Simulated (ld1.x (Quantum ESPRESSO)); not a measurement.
# C: generating and testing an ultrasoft potential, part 2 of 2

Aim: build the potential from the settings below, then test how well it stands in for the atom: other configurations, scattering, ghost states and the plane-wave cutoff that it needs.

ld1.x (Quantum ESPRESSO) 7.5; LDA (PZ), scalar-relativistic. Step numbers count through all parts.

## 3. Transferability test

Contents of C.test.in:

```
 &input
   title='C', zed=6., rel=1, dft='PZ', iswitch=2,
   config='[He] 2s2 2p2 3d-2'
 /
 &test
   file_pseudo='C.UPF', nconf=10,
   configts(1)='2s2 2p2',
   configts(2)='2s2 2p1',
   configts(3)='2s2 2p0',
   configts(4)='2s1 2p0',
   configts(5)='2s0 2p4',
   configts(6)='2s2 2p2.3',
   configts(7)='2s1 2p2',
   configts(8)='2s2 2p1.5',
   configts(9)='2s2 2p2', lsdts(9)=1,
   configts(10)='2s2 2p1', lsdts(10)=1
 /
```

Run with:

```sh
ld1.x < C.test.in > C.test.out
```

C.test.out, the pseudopotential blocks:

```text
     ---------------------- Testing the pseudopotential ----------------------

     C
     scalar relativistic calculation

     atomic number is  6.00   valence charge is  4.00
     dft =PZ   lsd =0 sic =0 latt =0  beta=0.20 tr2=1.0E-14
     mesh =1073 r(mesh) = 100.30751 xmin = -7.00 dx = 0.01250

     n l     nl             e AE (Ry)        e PS (Ry)    De AE-PS (Ry)
     1 0     2S   1( 2.00)       -1.00281       -1.00282        0.00001
     2 1     2P   1( 2.00)       -0.39837       -0.39837        0.00000

     eps = 6.0E-15  iter =  3

     Etot =     -74.880852 Ry,     -37.440426 Ha,   -1018.805888 eV
     Etotps =   -11.216122 Ry,      -5.608061 Ha,    -152.603108 eV

     Ekin =       3.427955 Ry,       1.713977 Ha,      46.639699 eV
     Encl =     -23.789586 Ry,     -11.894793 Ha,    -323.673808 eV
     Ehrt =       8.724874 Ry,       4.362437 Ha,     118.707957 eV
     Ecxc =      -3.386031 Ry,      -1.693015 Ha,     -46.069293 eV
     (Ecc =      -0.461463 Ry,      -0.230732 Ha,      -6.278528 eV)
     Epseu=       3.806667 Ry,       1.903333 Ha,      51.792338 eV

     ---------------------- End of pseudopotential test ----------------------

     ---------------------- Testing the pseudopotential ----------------------

     C
     scalar relativistic calculation

     atomic number is  6.00   valence charge is  4.00
     dft =PZ   lsd =0 sic =0 latt =0  beta=0.20 tr2=1.0E-14
     mesh =1073 r(mesh) = 100.30751 xmin = -7.00 dx = 0.01250

     n l     nl             e AE (Ry)        e PS (Ry)    De AE-PS (Ry)
     1 0     2S   1( 2.00)       -1.88207       -1.87673       -0.00535  !
     2 1     2P   1( 1.00)       -1.25846       -1.25407       -0.00439

     eps = 4.0E-15  iter =  9

     Etot =     -74.073263 Ry,     -37.036632 Ha,   -1007.818092 eV
     Etotps =   -10.411480 Ry,      -5.205740 Ha,    -141.655397 eV
     dEtot_ae =       0.807588 Ry
     dEtot_ps =       0.804642 Ry,   Delta E=       0.002946 Ry

     Ekin =       3.161466 Ry,       1.580733 Ha,      43.013936 eV
     Encl =     -19.437230 Ry,      -9.718615 Ha,    -264.456988 eV
     Ehrt =       5.526562 Ry,       2.763281 Ha,      75.192711 eV
     Ecxc =      -2.737660 Ry,      -1.368830 Ha,     -37.247767 eV
     (Ecc =      -0.461463 Ry,      -0.230732 Ha,      -6.278528 eV)
     Epseu=       3.075383 Ry,       1.537691 Ha,      41.842711 eV

     ---------------------- End of pseudopotential test ----------------------

     ---------------------- Testing the pseudopotential ----------------------

     C
     scalar relativistic calculation

     atomic number is  6.00   valence charge is  4.00
     dft =PZ   lsd =0 sic =0 latt =0  beta=0.20 tr2=1.0E-14
     mesh =1073 r(mesh) = 100.30751 xmin = -7.00 dx = 0.01250

     n l     nl             e AE (Ry)        e PS (Ry)    De AE-PS (Ry)
     1 0     2S   1( 2.00)       -2.95260       -2.94932       -0.00328
     2 1     2P   1( 0.00)       -2.34072       -2.34380        0.00309

     eps = 9.6E-15  iter =  5

     Etot =     -72.290231 Ry,     -36.145115 Ha,    -983.558698 eV
     Etotps =    -8.629847 Ry,      -4.314924 Ha,    -117.415053 eV
     dEtot_ae =       2.590621 Ry
     dEtot_ps =       2.586274 Ry,   Delta E=       0.004346 Ry

     Ekin =       2.265396 Ry,       1.132698 Ha,      30.822287 eV
     Encl =     -13.520262 Ry,      -6.760131 Ha,    -183.952537 eV
     Ehrt =       2.635216 Ry,       1.317608 Ha,      35.853938 eV
     Ecxc =      -1.923308 Ry,      -0.961654 Ha,     -26.167935 eV
     (Ecc =      -0.461463 Ry,      -0.230732 Ha,      -6.278528 eV)
     Epseu=       1.913111 Ry,       0.956555 Ha,      26.029195 eV

     ---------------------- End of pseudopotential test ----------------------

     ---------------------- Testing the pseudopotential ----------------------

     C
     scalar relativistic calculation

     atomic number is  6.00   valence charge is  4.00
     dft =PZ   lsd =0 sic =0 latt =0  beta=0.20 tr2=1.0E-14
     mesh =1073 r(mesh) = 100.30751 xmin = -7.00 dx = 0.01250

     n l     nl             e AE (Ry)        e PS (Ry)    De AE-PS (Ry)
     1 0     2S   1( 1.00)       -4.10639       -4.09821       -0.00819  !
     2 1     2P   1( 0.00)       -3.53383       -3.53806        0.00423

     eps = 2.7E-15  iter =  5

     Etot =     -68.764525 Ry,     -34.382263 Ha,    -935.589027 eV
     Etotps =    -5.109567 Ry,      -2.554783 Ha,     -69.519196 eV
     dEtot_ae =       6.116326 Ry
     dEtot_ps =       6.106555 Ry,   Delta E=       0.009772 Ry

     Ekin =       1.288654 Ry,       0.644327 Ha,      17.533033 eV
     Encl =      -7.084142 Ry,      -3.542071 Ha,     -96.384662 eV
     Ehrt =       0.697739 Ry,       0.348870 Ha,       9.493226 eV
     Ecxc =      -1.119183 Ry,      -0.559591 Ha,     -15.227258 eV
     (Ecc =      -0.461463 Ry,      -0.230732 Ha,      -6.278528 eV)
     Epseu=       1.107365 Ry,       0.553682 Ha,      15.066466 eV

     ---------------------- End of pseudopotential test ----------------------

     ---------------------- Testing the pseudopotential ----------------------

     C
     scalar relativistic calculation

     atomic number is  6.00   valence charge is  4.00
     dft =PZ   lsd =0 sic =0 latt =0  beta=0.20 tr2=1.0E-14
     mesh =1073 r(mesh) = 100.30751 xmin = -7.00 dx = 0.01250

     n l     nl             e AE (Ry)        e PS (Ry)    De AE-PS (Ry)
     1 0     2S   1( 0.00)       -1.06413       -1.06202       -0.00211
     2 1     2P   1( 4.00)       -0.45468       -0.45461       -0.00007

     eps = 3.9E-15  iter = 10

     Etot =     -73.666861 Ry,     -36.833431 Ha,   -1002.288705 eV
     Etotps =   -10.004120 Ry,      -5.002060 Ha,    -136.112982 eV
     dEtot_ae =       1.213991 Ry
     dEtot_ps =       1.212002 Ry,   Delta E=       0.001989 Ry

     Ekin =       3.616055 Ry,       1.808027 Ha,      49.198933 eV
     Encl =     -23.685214 Ry,     -11.842607 Ha,    -322.253759 eV
     Ehrt =       8.462620 Ry,       4.231310 Ha,     115.139815 eV
     Ecxc =      -3.324144 Ry,      -1.662072 Ha,     -45.227279 eV
     (Ecc =      -0.461463 Ry,      -0.230732 Ha,      -6.278528 eV)
     Epseu=       4.926563 Ry,       2.463282 Ha,      67.029309 eV

     ---------------------- End of pseudopotential test ----------------------

     ---------------------- Testing the pseudopotential ----------------------

     C
     scalar relativistic calculation

     atomic number is  6.00   valence charge is  4.00
     dft =PZ   lsd =0 sic =0 latt =0  beta=0.20 tr2=1.0E-14
     mesh =1073 r(mesh) = 100.30751 xmin = -7.00 dx = 0.01250

     n l     nl             e AE (Ry)        e PS (Ry)    De AE-PS (Ry)
     1 0     2S   1( 2.00)       -0.78826       -0.79004        0.00178
     2 1     2P   1( 2.30)       -0.19408       -0.19591        0.00183

     eps = 1.3E-15  iter =  9

     Etot =     -74.968981 Ry,     -37.484491 Ha,   -1020.004955 eV
     Etotps =   -11.304548 Ry,      -5.652274 Ha,    -153.806205 eV
     dEtot_ae =      -0.088130 Ry
     dEtot_ps =      -0.088426 Ry,   Delta E=       0.000296 Ry

     Ekin =       3.452506 Ry,       1.726253 Ha,      46.973742 eV
     Encl =     -24.752545 Ry,     -12.376272 Ha,    -336.775527 eV
     Ehrt =       9.629742 Ry,       4.814871 Ha,     131.019318 eV
     Ecxc =      -3.533740 Ry,      -1.766870 Ha,     -48.078975 eV
     (Ecc =      -0.461463 Ry,      -0.230732 Ha,      -6.278528 eV)
     Epseu=       3.899488 Ry,       1.949744 Ha,      53.055237 eV

     ---------------------- End of pseudopotential test ----------------------

     ---------------------- Testing the pseudopotential ----------------------

     C
     scalar relativistic calculation

     atomic number is  6.00   valence charge is  4.00
     dft =PZ   lsd =0 sic =0 latt =0  beta=0.20 tr2=1.0E-14
     mesh =1073 r(mesh) = 100.30751 xmin = -7.00 dx = 0.01250

     n l     nl             e AE (Ry)        e PS (Ry)    De AE-PS (Ry)
     1 0     2S   1( 1.00)       -1.88868       -1.87980       -0.00887  !
     2 1     2P   1( 2.00)       -1.26365       -1.25658       -0.00707  !

     eps = 5.1E-17  iter =  9

     Etot =     -73.448949 Ry,     -36.724474 Ha,    -999.323857 eV
     Etotps =    -9.788542 Ry,      -4.894271 Ha,    -133.179898 eV
     dEtot_ae =       1.431903 Ry
     dEtot_ps =       1.427580 Ry,   Delta E=       0.004323 Ry

     Ekin =       3.373147 Ry,       1.686573 Ha,      45.893998 eV
     Encl =     -19.632398 Ry,      -9.816199 Ha,    -267.112377 eV
     Ehrt =       5.506392 Ry,       2.753196 Ha,      74.918280 eV
     Ecxc =      -2.739696 Ry,      -1.369848 Ha,     -37.275467 eV
     (Ecc =      -0.461463 Ry,      -0.230732 Ha,      -6.278528 eV)
     Epseu=       3.704013 Ry,       1.852007 Ha,      50.395669 eV

     ---------------------- End of pseudopotential test ----------------------

     ---------------------- Testing the pseudopotential ----------------------

     C
     scalar relativistic calculation

     atomic number is  6.00   valence charge is  4.00
     dft =PZ   lsd =0 sic =0 latt =0  beta=0.20 tr2=1.0E-14
     mesh =1073 r(mesh) = 100.30751 xmin = -7.00 dx = 0.01250

     n l     nl             e AE (Ry)        e PS (Ry)    De AE-PS (Ry)
     1 0     2S   1( 2.00)       -1.41471       -1.41129       -0.00342
     2 1     2P   1( 1.50)       -0.79726       -0.79388       -0.00338

     eps = 4.0E-16  iter =  7

     Etot =     -74.584754 Ry,     -37.292377 Ha,   -1014.777269 eV
     Etotps =   -10.920899 Ry,      -5.460450 Ha,    -148.586403 eV
     dEtot_ae =       0.296098 Ry
     dEtot_ps =       0.295222 Ry,   Delta E=       0.000876 Ry

     Ekin =       3.340510 Ry,       1.670255 Ha,      45.449949 eV
     Encl =     -21.824082 Ry,     -10.912041 Ha,    -296.931762 eV
     Ehrt =       7.130467 Ry,       3.565234 Ha,      97.014951 eV
     Ecxc =      -3.088258 Ry,      -1.544129 Ha,     -42.017892 eV
     (Ecc =      -0.461463 Ry,      -0.230732 Ha,      -6.278528 eV)
     Epseu=       3.520464 Ry,       1.760232 Ha,      47.898350 eV

     ---------------------- End of pseudopotential test ----------------------

     ---------------------- Testing the pseudopotential ----------------------

     C
     scalar relativistic calculation

     atomic number is  6.00   valence charge is  4.00
     dft =PZ   lsd =1 sic =0 latt =0  beta=0.20 tr2=1.0E-14
     mesh =1073 r(mesh) = 100.30751 xmin = -7.00 dx = 0.01250

     n l     nl             e AE (Ry)        e PS (Ry)    De AE-PS (Ry)
     1 0     2S   1( 1.00)       -1.05977       -1.06039        0.00062
     2 1     2P   1( 2.00)       -0.45144       -0.45090       -0.00053
     1 0     2S   2( 1.00)       -0.87817       -0.87471       -0.00346
     2 1     2P   2( 0.00)       -0.28484       -0.28334       -0.00149

     eps = 7.6E-15  iter = 10

     Etot =     -74.963786 Ry,     -37.481893 Ha,   -1019.934274 eV
     Etotps =   -11.299807 Ry,      -5.649903 Ha,    -153.741701 eV
     dEtot_ae =      -0.082935 Ry
     dEtot_ps =      -0.083685 Ry,   Delta E=       0.000750 Ry

     Ekin =       3.493172 Ry,       1.746586 Ha,      47.527031 eV
     Encl =     -23.990628 Ry,     -11.995314 Ha,    -326.409117 eV
     Ehrt =       8.821164 Ry,       4.410582 Ha,     120.018048 eV
     Ecxc =      -3.503629 Ry,      -1.751815 Ha,     -47.669302 eV
     (Ecc =      -0.461463 Ry,      -0.230732 Ha,      -6.278528 eV)
     Epseu=       3.880114 Ry,       1.940057 Ha,      52.791639 eV

     ---------------------- End of pseudopotential test ----------------------

     ---------------------- Testing the pseudopotential ----------------------

     C
     scalar relativistic calculation

     atomic number is  6.00   valence charge is  4.00
     dft =PZ   lsd =1 sic =0 latt =0  beta=0.20 tr2=1.0E-14
     mesh =1073 r(mesh) = 100.30751 xmin = -7.00 dx = 0.01250

     n l     nl             e AE (Ry)        e PS (Ry)    De AE-PS (Ry)
     1 0     2S   1( 1.00)       -1.93037       -1.92622       -0.00415
     2 1     2P   1( 1.00)       -1.30698       -1.30335       -0.00363
     1 0     2S   2( 1.00)       -1.81323       -1.80573       -0.00750  !
     2 1     2P   2( 0.00)       -1.18964       -1.18339       -0.00625  !

     eps = 2.6E-16  iter = 10

     Etot =     -74.102420 Ry,     -37.051210 Ha,   -1008.214783 eV
     Etotps =   -10.441308 Ry,      -5.220654 Ha,    -142.061234 eV
     dEtot_ae =       0.778432 Ry
     dEtot_ps =       0.774813 Ry,   Delta E=       0.003618 Ry

     Ekin =       3.198548 Ry,       1.599274 Ha,      43.518469 eV
     Encl =     -19.491171 Ry,      -9.745585 Ha,    -265.190889 eV
     Ehrt =       5.544703 Ry,       2.772352 Ha,      75.439529 eV
     Ecxc =      -2.775854 Ry,      -1.387927 Ha,     -37.767415 eV
     (Ecc =      -0.461463 Ry,      -0.230732 Ha,      -6.278528 eV)
     Epseu=       3.082465 Ry,       1.541232 Ha,      41.939072 eV

     ---------------------- End of pseudopotential test ----------------------
```

Excitation and ionisation energies from 2s2 2p2, with the error of the potential. Spin-polarised rows fill open shells by Hund's rule and count from the unpolarised reference.

| valence configuration | charge | ΔE all-electron (eV) | error AE − PS (meV) |
| --- | --- | --- | --- |
| 2s2 2p1 | +1 | 10.988 | +40 |
| 2s2 2p0 | +2 | 35.247 | +59 |
| 2s1 2p0 | +3 | 83.217 | +133 |
| 2s0 2p4 | 0 | 16.517 | +27 |
| 2s2 2p2.3 | -0.3 | -1.199 | +4.0 |
| 2s1 2p2 | +1 | 19.482 | +59 |
| 2s2 2p1.5 | +0.5 | 4.029 | +12 |
| 2s2 2p2 (spin-polarised) | 0 | -1.128 | +10 |
| 2s2 2p1 (spin-polarised) | +1 | 10.591 | +49 |

## 4. Does it scatter like the atom?

Taken from the files of the generation run. The phase is arctan(r·u′/u) with u = r·R, unwrapped, with energies in Ry. A pole is an energy at which the radial function vanishes at the test radius. The pseudo phase is shifted by a multiple of π to meet the all-electron one at the reference energy. Levels narrower than the energy grid can be missing from the poles. Left out: p, d, where the overlap operator is not positive , so their phases aren't trusted. The last column is the largest difference on the grid between −1 and +1 Ry.

```tsv
channel	radius (bohr)	reference (Ry)	poles AE	poles PS	window around the reference with phases within 0.05 rad (Ry)	largest difference near zero (rad)
s	2.86	-1.00	-0.79, 3.71	-0.79, 3.71	the whole range	0.000
```

Phases (rad) along the scan:

```
E (Ry)    s AE    s PS
 -3.00   1.345   1.345
 -2.52   1.315   1.315
 -2.04   1.264   1.264
 -1.56   1.131   1.131
 -1.08  -0.694  -0.694
 -0.60  -1.685  -1.685
 -0.12  -1.838  -1.838
  0.36  -1.998  -1.998
  0.84  -2.349  -2.349
  1.32  -3.403  -3.403
  1.80  -4.226  -4.226
  2.28  -4.482  -4.482
  2.76  -4.596  -4.596
  3.24  -4.664  -4.664
  3.72  -4.713  -4.713
  4.20  -4.755  -4.755
  4.68  -4.796  -4.797
```

## 5. Plane-wave convergence, by spherical Bessel functions

This step uses the generator's waves and projectors in a separate script. Basis: spherical Bessel functions vanishing at 20 bohr, q² up to the cutoff; potential fixed at the reference.

No cutoffs are read. The overlap operator is not positive in p, d (lowest eigenvalue -14.296), so the test is not defined there. The ghost test is not conclusive.

## 6. Outcome

The summary covers parts 1 to 2.

| quantity | value |
| --- | --- |
| cutoffs | not determined |
| bound ghosts | not determined |
| largest test error (AE − PS), unpolarised tests | +133 meV, for 2s1 2p0 |
| largest phase difference near zero energy, channels read | 0.000 rad |
| lowest eigenvalue of the overlap (Bessel basis) | -14.296 (d) |
| density cutoff estimated by the generator | 444 Ry |

In words: The overlap operator is not positive definite in p, d, so a plane-wave run would break down once the basis is large enough. By total energies transferability is fair for so large an energy: the largest error is 133 meV on 83.2 eV, for 2s1 2p0. That test lies far up in energy; among those under 40 eV, nearer to bonding, the largest error is 59 meV. No cutoffs are read. Ghosts could not be judged. Near zero energy the phases of the channels with partial waves that could be evaluated agree within 0.001 rad.

The run behind this took 0.93 s (wall time) on one thread (processor not recorded).
